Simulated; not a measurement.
# GeAs5: what a guessed cell relaxes into

Where does this trial cell of GeAs5 go when cell and atoms are let free?

Computed with an electronic-structure code (DFT PBE, scalar-relativistic, plane waves, PAW, unless a step's input says otherwise).

1 further run of the same task is left out (it didn't finish).

## 1. The starting structure

Symmetry: F-43m, No. 216, cubic system. Conventional cell: a = 8.145 Å, b = 8.145 Å, c = 8.145 Å, α = 90.00°, β = 90.00°, γ = 90.00°. Around Ge (site symmetry -43m) lie 16 As at 3.38 to 3.53 Å. Around As (site symmetry -43m) lie 12 As at 3.38 Å and 4 Ge at 3.53 Å. Around As (site symmetry 3m) lie 9 As at 2.88 to 3.38 Å and 3 Ge at 3.38 Å.

As a file:

```cif
data_structure
_symmetry_space_group_name_H-M 'F-43m'
_symmetry_Int_Tables_number 216
_cell_length_a 8.1453
_cell_length_b 8.1453
_cell_length_c 8.1453
_cell_angle_alpha 90.000
_cell_angle_beta 90.000
_cell_angle_gamma 90.000
_cell_volume 540.40
loop_
_atom_site_label
_atom_site_type_symbol
_atom_site_symmetry_multiplicity
_atom_site_Wyckoff_symbol
_atom_site_fract_x
_atom_site_fract_y
_atom_site_fract_z
_atom_site_occupancy
Ge1 Ge 4 a 0.00000 0.00000 0.00000 1
As1 As 4 d 0.25000 0.25000 0.75000 1
As2 As 16 e 0.62500 0.12500 0.87500 1
```

Recipe of the guess: species swapped into a database cell of HoCu5 (F-43m, No. 216), with Ge on the Ho sites and As on the Cu sites. The dimensions are guesses.

## 2. Probe: one point on a coarse mesh

File input.yaml:

```yaml
crystal:
  lattice:
    - [0.0, 4.07263432, 4.07263432]
    - [4.07263432, 0.0, 4.07263432]
    - [4.07263432, 4.07263432, 0.0]
  atoms:
    - { symbol: Ge, position: [0.0, 0.0, 0.0] }
    - { symbol: As, position: [0.25, 0.25, 0.25] }
    - { symbol: As, position: [0.125, 0.625, 0.625] }
    - { symbol: As, position: [0.625, 0.625, 0.625] }
    - { symbol: As, position: [0.625, 0.125, 0.625] }
    - { symbol: As, position: [0.625, 0.625, 0.125] }
basis:
  ecutwfc: 420
kpoints:
  mp_grid: { grid: [4, 4, 4] }
hamiltonian:
  xc: pbe
scf:
  occupations: { method: gaussian, width: 0.1 }
  lower_state_search: "off"
output:
  forces: true
  stress: true
  eigenvalues: true
```

Command:

```console
dft run input.yaml --threads 1 --pin off --max-ram 2560MiB --backend cpu --events-out ev --progress --plain --runs-dir out
```

The program printed (excerpt; [...] marks lines left out):

```text
Warning: RAYON_NUM_THREADS=1 ignored (pool sized by the plan → 1); use --threads N
[...]
Pseudopotentials: kind: paw
Pseudopotential: Ge, paw, valence charge 14, recommended cutoff 420 eV (normal), Ge.paw
Pseudopotential: As, paw, valence charge 15, recommended cutoff 420 eV (normal), As.paw
Functional definition: PBE
[...]
Crystal: 6 atoms, lattice volume = 135.100 Å³
Basis set: ecut = 420 eV, 2685 PW (Γ), exchange–correlation on 80×80×80 points (8 copies of the dense FFT grid, shifted against one another)
Bands: 54, of which v1, the nominal top of the filled ones, is band 45 counted from 1 (44 counted from 0)
Symmetry: 24 space group operations
Space group: F-43m (ITA 216), of the structure as read, at distance tolerance 5.1e-5 Å
[...]
SCF converged after 8 iterations
Free energy (F): -28572.279046 eV
[...]
E sigma→0 (E₀):  -28572.266631 eV
Entropy (-TS):   -0.024831 eV (-4.138 meV/atom)
Fermi energy:    9.741628 eV
[...]
--- Forces (eV/Å), atoms counted from 1 ---
  atom   1  Ge     0.00000000    -0.00000000     0.00000000
  atom   2  As     0.00000000    -0.00000000    -0.00000000
  atom   3  As     0.01267452    -0.01267452    -0.01267452
  atom   4  As     0.01267452     0.01267452     0.01267452
  atom   5  As    -0.01267452     0.01267452    -0.01267452
  atom   6  As    -0.01267452    -0.01267452     0.01267452
[...]
--- Stress (GPa, compression-positive) ---
       -6.465714       0.000000       0.000000
       -0.000000      -6.465714      -0.000000
        0.000000      -0.000000      -6.465714
  P = ⅓ Tr σ = -6.4657 GPa (-64.657 kbar)
--- Band table (eV; the first three rows and the last of 8) ---
[...]
```

Run time: 2.7 s. Hardware: 1 thread of Intel Xeon 6975P-C (Granite Rapids), shared host; peak memory 0.41 GiB.

The probe gives pressure -6.5 GPa, largest force 0.02 eV/Å, gap on this mesh none (metal). A cheap, loose relaxation comes first.

## 3. Rough relaxation on the coarse mesh

input.yaml: that of step 2 with these lines changed.

```diff
@@ -25 +25,6 @@
   eigenvalues: true
+relax:
+  adjacent_minimum: "off"
+  f_tol: 0.04
+  max_steps: 70
+  cell: { stress_tol: 0.4 }
```

Command:

```console
dft run input.yaml --threads 1 --pin off --max-ram 2560MiB --backend cpu --events-out ev --progress --plain --runs-dir out
```

The program printed:

```text
Warning: RAYON_NUM_THREADS=1 ignored (pool sized by the plan → 1); use --threads N
Engine: dft, x86_64-unknown-linux-gnu
[... 4 set-up lines as earlier in the session ...]
  parameter kappa = 0.804
  parameter beta = 0.06672455060314922
  exchange = pbe_x(kappa = kappa, mu = beta*pi^2/3)
  correlation = pbe_c(beta = beta)
Crystal: 6 atoms, lattice volume = 135.100 Å³
Basis set: ecut = 420 eV, 2685 PW (Γ), exchange–correlation on 80×80×80 points (8 copies of the dense FFT grid, shifted against one another)
Bands: 54, of which v1, the nominal top of the filled ones, is band 45 counted from 1 (44 counted from 0)
[... 2 set-up lines as earlier in the session ...]
k-points: 8 of 64 (time reversal used)
Non-local potential: Ge, projectors of the file, l = 0: 2, l = 1: 2, l = 2: 3, l = 3: 1
Non-local potential: As, projectors of the file, l = 0: 2, l = 1: 2, l = 2: 3, l = 3: 1
PAW form: soft (Blöchl's): semilocal exchange-correlation on the pseudo side does not see the compensation charge
PAW one-centre angular grid: Ge, 590 points (default); XC on 64 Gauss nodes
PAW one-centre angular grid: As, 590 points (default); XC on 64 Gauss nodes
Initial density: superposition of atomic densities (neutral atoms: chi_scale 0, normalization atom), corrected by the library's trained network
Initial wavefunctions: pseudopotential atomic-orbital guess
Functional: x = pbe(κ = 0.804, μ = 0.2195149727645171), c = pbe(β = 0.06672455060314922)
SCF iter   1: F=—  HF=-28572.283455 eV  |F-HF|=—  |Δ(HF+E_count)|=         —  Δρ=2.41e-3  dr2=1.84e-2  ethr=1.77e-3  ⟨swp⟩=6.4  Hψ=1514  notcnv=0
preconditioner: auto → Kerker (q_TF=auto, 2.545 Å⁻¹)  [metal: Δε(μ)=0.060 eV  Ē_g=7.987 eV  σ=0.100 eV  W_gap=0.32  n_scr=26 (ndim 8)  ℏωp=17.2 eV  f_vac=0.000  D(μ)=4.97/eV (n_scr^D=50)]
SCF iter   2: F=—  HF=-28572.280365 eV  |F-HF|=—  |Δ(HF+E_count)|=   3.09e-3  Δρ=1.50e-3  dr2=7.00e-3  ethr=2.06e-5  ⟨swp⟩=1.4  Hψ=519  notcnv=0
SCF iter   3: F=—  HF=-28572.279544 eV  |F-HF|=—  |Δ(HF+E_count)|=   8.20e-4  Δρ=4.15e-4  dr2=2.41e-4  ethr=7.86e-6  ⟨swp⟩=2.0  Hψ=769  notcnv=0
SCF iter   4: F=—  HF=-28572.279034 eV  |F-HF|=—  |Δ(HF+E_count)|=   5.10e-4  Δρ=1.94e-4  dr2=3.39e-5  ethr=2.70e-7  ⟨swp⟩=2.0  Hψ=773  notcnv=0
SCF iter   5: F=—  HF=-28572.279054 eV  |F-HF|=—  |Δ(HF+E_count)|=   2.02e-5  Δρ=6.99e-5  dr2=6.48e-6  ethr=3.81e-8  ⟨swp⟩=2.0  Hψ=773  notcnv=0
SCF iter   6: F=—  HF=-28572.279047 eV  |F-HF|=—  |Δ(HF+E_count)|=   7.35e-6  Δρ=2.42e-5  dr2=1.01e-6  ethr=7.28e-9  ⟨swp⟩=2.0  Hψ=773  notcnv=0
SCF iter   7: F=—  HF=-28572.279046 eV  |F-HF|=—  |Δ(HF+E_count)|=   7.13e-7  Δρ=9.99e-6  dr2=1.48e-7  ethr=1.13e-9  ⟨swp⟩=2.9  Hψ=775  notcnv=0
SCF iter   8: F=-28572.279046 eV  HF=-28572.279046 eV  |F-HF|=1.31e-8  |Δ(HF+E_count)|=   2.73e-8  Δρ=2.35e-6  dr2=1.12e-8  ethr=1.12e-10  ⟨swp⟩=7.6  Hψ=1528  notcnv=0
SCF 1 converged in 8 iterations: F = -28572.279046 eV  dr2 = 1.12e-8
relax step   1: F+E_penalty+E_count = -28572.27904622 eV  Δ(F+E_penalty+E_count) = +0.000e0 eV  max|allowed force component| = 1.267e-2 eV/Å  Δτ_max = 0.0000 Å  P = -6.466 GPa  Ω = 135.100 Å³  (8 SCF iters, dr2 threshold 1.00e-7 eV, accepted)
Crystal: 6 atoms, lattice volume = 116.589 Å³
Basis set: ecut = 420 eV, 2229 PW (Γ), exchange–correlation on 80×80×80 points (8 copies of the dense FFT grid, shifted against one another)
Initial density: handed on by an earlier stage of this run
Initial wavefunctions: those handed on with the density
iter 1 solved again at ethr=9.93e-6 eV; its pass at ethr=3.10e-3 eV (dr2=8.83e-3 eV) is discarded
SCF iter   1: F=—  HF=-28572.557901 eV  |F-HF|=—  |Δ(HF+E_count)|=         —  Δρ=1.83e-3  dr2=8.85e-3  ethr=9.93e-6  ⟨swp⟩=1.8  Hψ=1966  notcnv=0
preconditioner: auto → Resta (q_TF=auto, 2.608 Å⁻¹)  ε∞=5.4  [insulator: Δε(μ)=0.273 eV  Ē_g=8.801 eV  σ=0.100 eV  W_gap=0.65  n_scr=26 (ndim 8)  ℏωp=18.5 eV  f_vac=0.000  D(μ)=4.18/eV (n_scr^D=26)  ε∞_Penn≈5.4]
SCF iter   2: F=—  HF=-28572.556980 eV  |F-HF|=—  |Δ(HF+E_count)|=   9.21e-4  Δρ=1.14e-3  dr2=3.21e-3  ethr=9.93e-6  ⟨swp⟩=2.0  Hψ=786  notcnv=0
SCF iter   3: F=—  HF=-28572.556632 eV  |F-HF|=—  |Δ(HF+E_count)|=   3.48e-4  Δρ=3.23e-4  dr2=1.63e-4  ethr=3.61e-6  ⟨swp⟩=2.0  Hψ=507  notcnv=0
SCF iter   4: F=—  HF=-28572.556487 eV  |F-HF|=—  |Δ(HF+E_count)|=   1.46e-4  Δρ=8.52e-5  dr2=8.04e-6  ethr=1.84e-7  ⟨swp⟩=2.0  Hψ=792  notcnv=0
SCF iter   5: F=—  HF=-28572.556494 eV  |F-HF|=—  |Δ(HF+E_count)|=   6.91e-6  Δρ=1.90e-5  dr2=3.94e-7  ethr=9.04e-9  ⟨swp⟩=2.1  Hψ=637  notcnv=0
SCF iter   6: F=-28572.556493 eV  HF=-28572.556493 eV  |F-HF|=1.29e-8  |Δ(HF+E_count)|=   5.02e-7  Δρ=9.24e-6  dr2=6.80e-8  ethr=4.42e-10  ⟨swp⟩=5.1  Hψ=1516  notcnv=0
SCF 2 converged in 6 iterations: F = -28572.556493 eV  dr2 = 6.80e-8
relax step   2: F+E_penalty+E_count = -28572.55649314 eV  Δ(F+E_penalty+E_count) = -2.774e-1 eV  max|allowed force component| = 2.536e-2 eV/Å  Δτ_max = 0.0024 Å  P = +3.026 GPa  Ω = 116.589 Å³  energy of the carried Pulay correction = +2.699e-3 eV  (6 SCF iters, dr2 threshold 6.00e-7 eV, accepted)
Crystal: 6 atoms, lattice volume = 121.905 Å³
Basis set: ecut = 420 eV, 2421 PW (Γ), exchange–correlation on 80×80×80 points (8 copies of the dense FFT grid, shifted against one another)
iter 1 solved again at ethr=1.05e-6 eV; its pass at ethr=3.10e-3 eV (dr2=9.30e-4 eV) is discarded
SCF iter   1: F=—  HF=-28572.595325 eV  |F-HF|=—  |Δ(HF+E_count)|=         —  Δρ=6.13e-4  dr2=9.26e-4  ethr=1.05e-6  ⟨swp⟩=1.9  Hψ=1871  notcnv=0
preconditioner: auto → Resta (q_TF=auto, 2.589 Å⁻¹)  ε∞=5.5  [insulator: Δε(μ)=0.313 eV  Ē_g=8.547 eV  σ=0.100 eV  W_gap=0.60  n_scr=26 (ndim 8)  ℏωp=18.1 eV  f_vac=0.000  D(μ)=3.93/eV (n_scr^D=26)  ε∞_Penn≈5.5]
SCF iter   2: F=—  HF=-28572.595237 eV  |F-HF|=—  |Δ(HF+E_count)|=   8.82e-5  Δρ=3.83e-4  dr2=3.41e-4  ethr=1.04e-6  ⟨swp⟩=2.0  Hψ=786  notcnv=0
SCF iter   3: F=—  HF=-28572.595203 eV  |F-HF|=—  |Δ(HF+E_count)|=   3.40e-5  Δρ=1.06e-4  dr2=1.87e-5  ethr=3.83e-7  ⟨swp⟩=2.0  Hψ=510  notcnv=0
SCF iter   4: F=—  HF=-28572.595188 eV  |F-HF|=—  |Δ(HF+E_count)|=   1.55e-5  Δρ=2.95e-5  dr2=1.00e-6  ethr=2.10e-8  ⟨swp⟩=2.0  Hψ=792  notcnv=0
iter 5 did not close the SCF: its close was put off for the readings that it lacked (scf_convergence_deferred on its scf_iter line)
SCF iter   5: F=-28572.595188 eV  HF=-28572.595188 eV  |F-HF|=1.98e-7  |Δ(HF+E_count)|=   7.99e-7  Δρ=7.53e-6  dr2=5.97e-8  ethr=1.13e-9  ⟨swp⟩=2.1  Hψ=637  notcnv=0
SCF iter   6: F=-28572.595188 eV  HF=-28572.595188 eV  |F-HF|=3.46e-10  |Δ(HF+E_count)|=   8.09e-8  Δρ=2.88e-6  dr2=7.57e-9  ethr=6.71e-11  ⟨swp⟩=1.8  Hψ=1262  notcnv=0
SCF 3 converged in 6 iterations: F = -28572.595188 eV  dr2 = 7.57e-9
relax step   3: F+E_penalty+E_count = -28572.59518827 eV  Δ(F+E_penalty+E_count) = -3.870e-2 eV  max|allowed force component| = 2.041e-2 eV/Å  Δτ_max = 0.0014 Å  P = -0.529 GPa  Ω = 121.905 Å³  energy of the carried Pulay correction = +1.884e-3 eV  (6 SCF iters, dr2 threshold 6.00e-7 eV, accepted)
Crystal: 6 atoms, lattice volume = 121.089 Å³
iter 1 solved again at ethr=3.32e-8 eV; its pass at ethr=3.10e-3 eV (dr2=2.96e-5 eV) is discarded
SCF iter   1: F=—  HF=-28572.596971 eV  |F-HF|=—  |Δ(HF+E_count)|=         —  Δρ=1.33e-4  dr2=2.86e-5  ethr=3.32e-8  ⟨swp⟩=2.6  Hψ=1788  notcnv=0
preconditioner: auto → Resta (q_TF=auto, 2.592 Å⁻¹)  ε∞=5.5  [insulator: Δε(μ)=0.315 eV  Ē_g=8.585 eV  σ=0.100 eV  W_gap=0.63  n_scr=26 (ndim 8)  ℏωp=18.2 eV  f_vac=0.000  D(μ)=3.97/eV (n_scr^D=26)  ε∞_Penn≈5.5]
SCF iter   2: F=—  HF=-28572.596963 eV  |F-HF|=—  |Δ(HF+E_count)|=   7.98e-6  Δρ=8.16e-5  dr2=1.04e-5  ethr=3.21e-8  ⟨swp⟩=1.0  Hψ=432  notcnv=0
SCF iter   3: F=—  HF=-28572.596962 eV  |F-HF|=—  |Δ(HF+E_count)|=   4.21e-7  Δρ=1.82e-5  dr2=3.85e-7  ethr=1.17e-8  ⟨swp⟩=2.0  Hψ=589  notcnv=0
iter 4 did not close the SCF: its close was put off for the readings that it lacked (scf_convergence_deferred on its scf_iter line)
SCF iter   4: F=-28572.596962 eV  HF=-28572.596962 eV  |F-HF|=1.29e-8  |Δ(HF+E_count)|=   4.23e-7  Δρ=4.90e-6  dr2=2.48e-8  ethr=4.32e-10  ⟨swp⟩=2.0  Hψ=792  notcnv=0
iter 5 did not close the SCF: its close was put off for the readings that it lacked (scf_convergence_deferred on its scf_iter line)
SCF iter   5: F=-28572.596962 eV  HF=-28572.596962 eV  |F-HF|=2.03e-9  |Δ(HF+E_count)|=   1.92e-8  Δρ=8.81e-7  dr2=1.01e-9  ethr=2.78e-11  ⟨swp⟩=2.0  Hψ=592  notcnv=0
SCF iter   6: F=-28572.596962 eV  HF=-28572.596962 eV  |F-HF|=4.37e-11  |Δ(HF+E_count)|=  7.09e-10  Δρ=5.14e-7  dr2=1.74e-10  ethr=1.14e-12  ⟨swp⟩=1.0  Hψ=1256  notcnv=0
SCF 4 converged in 6 iterations: F = -28572.596962 eV  dr2 = 1.74e-10
relax step   4: F+E_penalty+E_count = -28572.59696186 eV  Δ(F+E_penalty+E_count) = -1.774e-3 eV  max|allowed force component| = 1.473e-2 eV/Å  Δτ_max = 0.0018 Å  P = -0.033 GPa  Ω = 121.089 Å³  energy of the carried Pulay correction = +2.007e-3 eV  (6 SCF iters, dr2 threshold 6.00e-7 eV, accepted)
Initial wavefunctions: pseudopotential atomic-orbital guess (no wavefunctions were taken with the density)
iter 1 solved again at ethr=8.41e-9 eV; its pass at ethr=3.10e-3 eV (dr2=7.48e-6 eV) is discarded
SCF iter   1: F=—  HF=-28572.594909 eV  |F-HF|=—  |Δ(HF+E_count)|=         —  Δρ=5.55e-5  dr2=1.08e-6  ethr=8.41e-9  ⟨swp⟩=3.1  Hψ=2600  notcnv=0
SCF iter   2: F=—  HF=-28572.594901 eV  |F-HF|=—  |Δ(HF+E_count)|=   8.12e-6  Δρ=4.72e-5  dr2=1.25e-6  ethr=1.22e-9  ⟨swp⟩=2.0  Hψ=792  notcnv=0
SCF iter   3: F=—  HF=-28572.594902 eV  |F-HF|=—  |Δ(HF+E_count)|=   4.40e-7  Δρ=2.00e-5  dr2=2.35e-7  ethr=1.22e-9  ⟨swp⟩=2.4  Hψ=522  notcnv=0
SCF iter   4: F=—  HF=-28572.594902 eV  |F-HF|=—  |Δ(HF+E_count)|=   4.16e-8  Δρ=2.38e-6  dr2=4.40e-9  ethr=2.64e-10  ⟨swp⟩=2.0  Hψ=591  notcnv=0
iter 5 did not close the SCF: its close was put off for the readings that it lacked (scf_convergence_deferred on its scf_iter line)
SCF iter   5: F=-28572.594902 eV  HF=-28572.594902 eV  |F-HF|=3.93e-10  |Δ(HF+E_count)|=  6.51e-10  Δρ=7.08e-7  dr2=3.36e-10  ethr=4.95e-12  ⟨swp⟩=2.0  Hψ=791  notcnv=0
SCF iter   6: F=-28572.594902 eV  HF=-28572.594902 eV  |F-HF|=1.09e-11  |Δ(HF+E_count)|=  4.00e-11  Δρ=1.32e-7  dr2=1.06e-11  ethr=1.00e-12  ⟨swp⟩=1.6  Hψ=1387  notcnv=0
SCF 5 converged in 6 iterations: F = -28572.594902 eV  dr2 = 1.06e-11
relax step   5: F+E_penalty+E_count = -28572.59490165 eV  Δ(F+E_penalty+E_count) = +2.060e-3 eV  max|allowed force component| = 1.474e-2 eV/Å  Δτ_max = 0.0000 Å  P = -0.033 GPa  Ω = 121.089 Å³  stress off target by 3.30e-2 GPa  SCF on the basis re-selected at this cell (its energy is not comparable with the rows above)  (6 SCF iters)
basis re-selected at this cell: Δ(F+E_penalty+E_count) = +2.060e-3 eV, ΔP = -0.000 GPa vs the last step (what re-selecting the basis moved, of the pressure what is left beyond the Pulay correction that the steps carried, after the strain that the cell walked since its last selection, with what the two solves' SCF thresholds leave and, on support functions, any second-order correction that the steps lacked; it is no measure of the basis error at this ecutwfc). This SCF's stress stands 3.30e-2 GPa from its target on what of the cell is left free (relax.cell.stress_tol is 4.00e-1 GPa) and its largest allowed force component is 1.47e-2 eV/Å (relax.f_tol is 4.00e-2 eV/Å): within both
SCF converged after 6 iterations
Free energy (F): -28572.594902 eV
Harris-Foulkes:  -28572.594902 eV  (|F-HF|=1.09e-11)
Internal energy: -28572.575043 eV  (E = F + TS)
E sigma→0 (E₀):  -28572.584972 eV
Entropy (-TS):   -0.019859 eV (-3.310 meV/atom)
Fermi energy:    11.574130 eV
--- Per-component energies (eV) ---
  E_band       = -1225.102003
  E_kinetic    = 617.466882
  E_local      = -9949.800276  (includes V_loc(G=0)·N_el)
  E_nonlocal   = -2942.443433
  E_hartree    = 5320.741706
  E_xc         = -470.706394
  E_vxc        = -458.989536  (∫ρ·V_xc dr)
  E_paw        = -11184.185239  (= ΣΔE_a)
  E_vpaw       = 867.180372  (= ΣTr[D̂ρ^β])
  E_aug_tail   = 0.000333  (compensation charges beyond the density's cutoff)
  E_ewald      = -9963.648621
  E_smearing   = -0.019859  (= −TS)
  E_closure    = -0.000000  (closes the sum)
  Σ components = -28572.594902   (vs F -28572.594902, Δ=0.00e0)
--- Forces (eV/Å), atoms counted from 1 ---
  atom   1  Ge     0.00000000    -0.00000000    -0.00000000
  atom   2  As     0.00000000    -0.00000000    -0.00000000
  atom   3  As     0.01474092    -0.01474092    -0.01474092
  atom   4  As     0.01474092     0.01474092     0.01474092
  atom   5  As    -0.01474092     0.01474092    -0.01474092
  atom   6  As    -0.01474092    -0.01474092     0.01474092
  max |Σ_I F_I| component: 1.91e-17 eV/Å
--- Stress (GPa, compression-positive) ---
       -0.033006       0.000000       0.000000
        0.000000      -0.033006      -0.000000
        0.000000      -0.000000      -0.033006
  P = ⅓ Tr σ = -0.0330 GPa (-0.330 kbar)
--- Band table (eV; the first three rows and the last of 8) ---
  k-point 0: bands = ["-24.8969", "-24.8706", "-24.8706", "-24.8706", "-24.8669", "-24.8669", "-24.8151", "-24.8151", "-24.8151", "-24.8093", "-24.8093", "-24.8093", "-24.8014", "-24.8014", "-24.8014", "-24.7963", "-24.7963", "-24.7776", "-24.7776", "-24.7776", "-24.6942", "-24.6942", "-24.6942", "-24.6937", "-24.6937", "-13.9425", "-13.9425", "-13.9425", "-13.9425", "-13.9425", "-3.5237", "1.5070", "2.0175", "2.0175", "2.0175", "3.5317", "4.6372", "6.0142", "6.0142", "6.0142", "8.3202", "8.3202", "9.2156", "9.2156", "9.2156", "13.9436", "13.9436", "13.9436", "15.1745", "15.1745", "15.1745", "18.0283", "18.1059", "18.1059"]
  k-point 1: bands = ["-24.8902", "-24.8683", "-24.8683", "-24.8669", "-24.8573", "-24.8573", "-24.8236", "-24.8151", "-24.8151", "-24.8111", "-24.8095", "-24.8095", "-24.8044", "-24.8044", "-24.8014", "-24.7971", "-24.7971", "-24.7855", "-24.7855", "-24.7775", "-24.6942", "-24.6942", "-24.6942", "-24.6937", "-24.6937", "-13.9426", "-13.9426", "-13.9425", "-13.9424", "-13.9424", "-3.1517", "0.2455", "1.5178", "1.8811", "1.8811", "3.6845", "5.1843", "6.2995", "6.2995", "7.7772", "7.8161", "7.8161", "10.5851", "10.9764", "10.9764", "11.9047", "12.5829", "12.5829", "14.5865", "14.5865", "15.2482", "15.5888", "17.3739", "17.3739"]
  k-point 2: bands = ["-24.8844", "-24.8676", "-24.8676", "-24.8527", "-24.8431", "-24.8330", "-24.8330", "-24.8300", "-24.8300", "-24.8116", "-24.8116", "-24.8115", "-24.8017", "-24.8017", "-24.8014", "-24.7999", "-24.7999", "-24.7938", "-24.7938", "-24.7776", "-24.6941", "-24.6941", "-24.6941", "-24.6936", "-24.6936", "-13.9426", "-13.9426", "-13.9424", "-13.9423", "-13.9423", "-2.4538", "-1.1294", "1.4222", "1.7640", "1.7640", "3.3131", "6.1690", "6.1690", "6.3016", "9.2372", "9.2372", "9.5288", "9.9379", "9.9379", "11.2822", "11.5969", "12.8581", "12.8581", "13.3466", "14.6401", "14.6401", "15.3257", "16.4462", "16.4462"]
  k-point 7: bands = ["-24.8670", "-24.8655", "-24.8610", "-24.8607", "-24.8387", "-24.8374", "-24.8357", "-24.8337", "-24.8166", "-24.8163", "-24.8122", "-24.8121", "-24.8056", "-24.8053", "-24.7996", "-24.7993", "-24.7991", "-24.7981", "-24.7911", "-24.7910", "-24.6942", "-24.6940", "-24.6940", "-24.6937", "-24.6936", "-13.9426", "-13.9425", "-13.9425", "-13.9424", "-13.9422", "-1.5870", "-1.4844", "0.1086", "0.8753", "2.2528", "3.4945", "6.4315", "6.5191", "9.0702", "9.3144", "9.5203", "9.5808", "9.6819", "9.7565", "11.1618", "11.9129", "13.1692", "13.3167", "13.3558", "13.5165", "14.1027", "14.2759", "14.2819", "14.3539"]
--- Relaxed structure (4 steps of the walk, 4 accepted, 1 SCFs on fresh bases) ---
  F+E_penalty+E_count = -28572.59490165 eV   max|allowed force component| = 1.474e-2 eV/Å   (the final SCF, on the basis selected at the relaxed cell)
  cell:  # Å, volume = 121.0895 Å³
    - [-8.700347746169219e-33, 3.926679796263021, 3.926679796263021]
    - [3.926679796263021, -4.827865001168571e-33, 3.926679796263021]
    - [3.926679796263021, 3.926679796263021, -6.929705964738002e-33]
  atoms:
    - { symbol: Ge, position: [2.21847025638327e-20, -1.331082153829955e-20, -2.2184702563832543e-20] }
    - { symbol: As, position: [0.25, 0.25, 0.25] }
    - { symbol: As, position: [0.12380648406353445, 0.6253978386454886, 0.6253978386454885] }
    - { symbol: As, position: [0.6253978386454886, 0.6253978386454886, 0.6253978386454886] }
    - { symbol: As, position: [0.6253978386454886, 0.12380648406353445, 0.6253978386454885] }
    - { symbol: As, position: [0.6253978386454886, 0.6253978386454886, 0.12380648406353445] }
```

Wall time 15 s (1 thread of Intel Xeon 6975P-C (Granite Rapids), shared host); peak memory 0.44 GiB.

Step by step:

```
step  E - E(step 1) (eV/cell)  largest force component (eV/Å)  pressure (GPa)  volume (Å³)
   1                   0.0000                          0.0127           -6.47       135.10
   2                  -0.2774                          0.0254            3.03       116.59
   3                  -0.3161                          0.0204           -0.53       121.91
   4                  -0.3179                          0.0147           -0.03       121.09
   5                  -0.3159                          0.0147           -0.03       121.09
```

Step 1 is the start. Step 5 repeats the geometry before it on a plane-wave basis chosen anew for that cell, so its energy need not be comparable with the rows above.

Lengths and angles in the start's conventional setting:

|  | before | after | change |
| --- | --- | --- | --- |
| a (Å) | 8.145 | 7.853 | -3.6 % |
| b (Å) | 8.145 | 7.853 | -3.6 % |
| c (Å) | 8.145 | 7.853 | -3.6 % |
| volume (Å³/atom) | 22.52 | 20.18 | -10.4 % |
| shortest distance (Å) | 2.880 | 2.768 | -3.9 % |
| space group (0.01 Å) | F-43m | F-43m | same |

The run keeps the 24 symmetry operations of the start, so it could not have lowered the symmetry.

(Part 1 of 2 ends here.)
